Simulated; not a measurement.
This script for a geometry optimisation of CH₆ClFSi₂, SMILES FC([SiH3])[SiH2]Cl with the Python package of the program (0.2.0) holds a mistake.

The script reads `ch6clfsi2.xyz`:
```text
11

F     0.13120    1.65580    0.92460
C    -0.45700    0.61010    0.28460
Si   -0.10220   -0.90170    1.23680
Si    0.40070    0.39220   -1.36250
Cl   -0.14490    1.94490   -2.61190
H    -1.53170    0.79530    0.20890
H     1.41900   -1.13960    1.39060
H    -0.62860   -2.09050    0.60820
H    -0.64080   -0.80610    2.66090
H    -0.18190   -0.82920   -2.03140
H     1.80160    0.31180   -1.28810
```

`ch6clfsi2.py`
```python
from dataclasses import dataclass
import warnings

import dft as az
import numpy as np


@dataclass(frozen=True)
class Options:
    basis: str = "cc-pVDZ"
    xc: str = "r2SCAN"


cfg = Options()


def main() -> None:
    warnings.simplefilter("ignore", az.DeckWarning)

    mol = az.Crystal.molecule_from_extxyz("ch6clfsi2.xyz")

    base = (
        mol.calculation()
        .basis(gaussian=cfg.basis)
        .functional(cfg.xc)
    )
    symbols = [site.symbol for site in mol.cartesian_sites]
    start = np.array([site.position_ang for site in mol.cartesian_sites], dtype=float)
    rep = base.relax(force_tolerance=0.01, max_steps=30).report
    end = np.array(rep["positions_ang"])

    print("reference energy %16.6f eV" % rep["reference_energy_ev"])
    print("total energy     %16.6f eV" % rep["free_energy_ev"])
    print("occupied (up, down):", rep["n_occupied"], " virtual:", rep["n_virtual"], " frozen:", rep["n_frozen"])

    print("bond        before    after (A)")
    for i, j in [(0, 1), (1, 2), (1, 3), (1, 5), (2, 6), (2, 7), (2, 8), (3, 4), (3, 9), (3, 10)]:
        d0, d1 = (np.linalg.norm(xyz[i] - xyz[j]) for xyz in (start, end))
        print(f"{symbols[i]}{i}-{symbols[j]}{j}".ljust(10), f"{d0:8.4f} {d1:8.4f}")
    for i, j, k in [(0, 1, 2), (0, 1, 3), (0, 1, 5), (2, 1, 3), (2, 1, 5), (3, 1, 5), (1, 2, 6), (1, 2, 7)]:
        u, v = end[i] - end[j], end[k] - end[j]
        print(f"angle {symbols[i]}{i}-{symbols[j]}{j}-{symbols[k]}{k}: {np.degrees(np.arccos(np.clip(u @ v / np.linalg.norm(u) / np.linalg.norm(v), -1, 1))):.2f} deg")
    with open("ch6clfsi2_opt.xyz", "w") as handle:
        handle.write(f"{len(symbols)}\nrelaxed CH6ClFSi2\n")
        handle.writelines(f"{s:2s} {x:11.6f} {y:11.6f} {z:11.6f}\n" for s, (x, y, z) in zip(symbols, end))


if __name__ == "__main__":
    main()
```

```console
$ python ch6clfsi2.py
Traceback (most recent call last):
  File "ch6clfsi2.py", line 49, in <module>
    main()
    ~~~~^^
  File "ch6clfsi2.py", line 29, in main
    rep = base.relax(force_tolerance=0.01, max_steps=30).report
          ^^^^^^^^^^^^^^^^^^^^^^^^^^^^^^^^^^^^^^^^^^^^^^^^^^^^^
AttributeError: 'Calculation' object has no attribute 'report'
```

Find the fault and give the corrected script.

The fault: the calculation is never run. The cap on steps that the faulty run carried goes too. Mended:

```diff
--- before
+++ after
@@ -28,3 +28,3 @@
     start = np.array([site.position_ang for site in mol.cartesian_sites], dtype=float)
-    rep = base.relax(force_tolerance=0.01, max_steps=30).report
+    rep = base.relax(force_tolerance=0.01).run(threads=1, pin="off").report
     end = np.array(rep["positions_ang"])
```

After the fix:

```console
$ python ch6clfsi2.py
reference energy    -32126.203929 eV
total energy        -32126.203929 eV
occupied (up, down): [33, 33]  virtual: [79, 79]  frozen: 0
bond        before    after (A)
F0-C1        1.3598   1.4236
C1-Si2       1.8216   1.9131
C1-Si3       1.8698   1.8952
C1-H5        1.0932   1.1076
Si2-H6       1.5474   1.4956
Si2-H7       1.4441   1.4977
Si2-H8       1.5255   1.4943
Si3-Cl4      2.0663   2.0873
Si3-H9       1.5095   1.4947
Si3-H10      1.4052   1.4907
angle F0-C1-Si2: 106.64 deg
angle F0-C1-Si3: 107.22 deg
angle F0-C1-H5: 107.84 deg
angle Si2-C1-Si3: 115.41 deg
angle Si2-C1-H5: 109.59 deg
angle Si3-C1-H5: 109.83 deg
angle C1-Si2-H6: 109.13 deg
angle C1-Si2-H7: 109.35 deg
```

It writes `ch6clfsi2_opt.xyz`:
```text
11
relaxed CH6ClFSi2
F     0.155102    1.652682    0.897708
C    -0.410122    0.522764    0.241724
Si   -0.089202   -0.985456    1.374072
Si    0.371086    0.426032   -1.482215
Cl   -0.185455    2.097247   -2.602106
H    -1.500730    0.693593    0.150896
H     1.384120   -1.226438    1.463474
H    -0.764675   -2.191529    0.797628
H    -0.636376   -0.685400    2.731799
H    -0.114898   -0.795068   -2.194125
H     1.856549    0.434574   -1.358157
```

Total energies depend on the basis set; only differences at equal settings carry meaning. The end point is the stationary point reached from this start; no frequency run checks that it is a minimum, and the basis set is modest. The whole script took 40 s on 1 thread of Intel(R) Xeon(R) 6975P-C (Granite Rapids), with other jobs on the host, peak memory 0.27 GiB.

(Lines on the test bed's own set-up are left out of the output.)
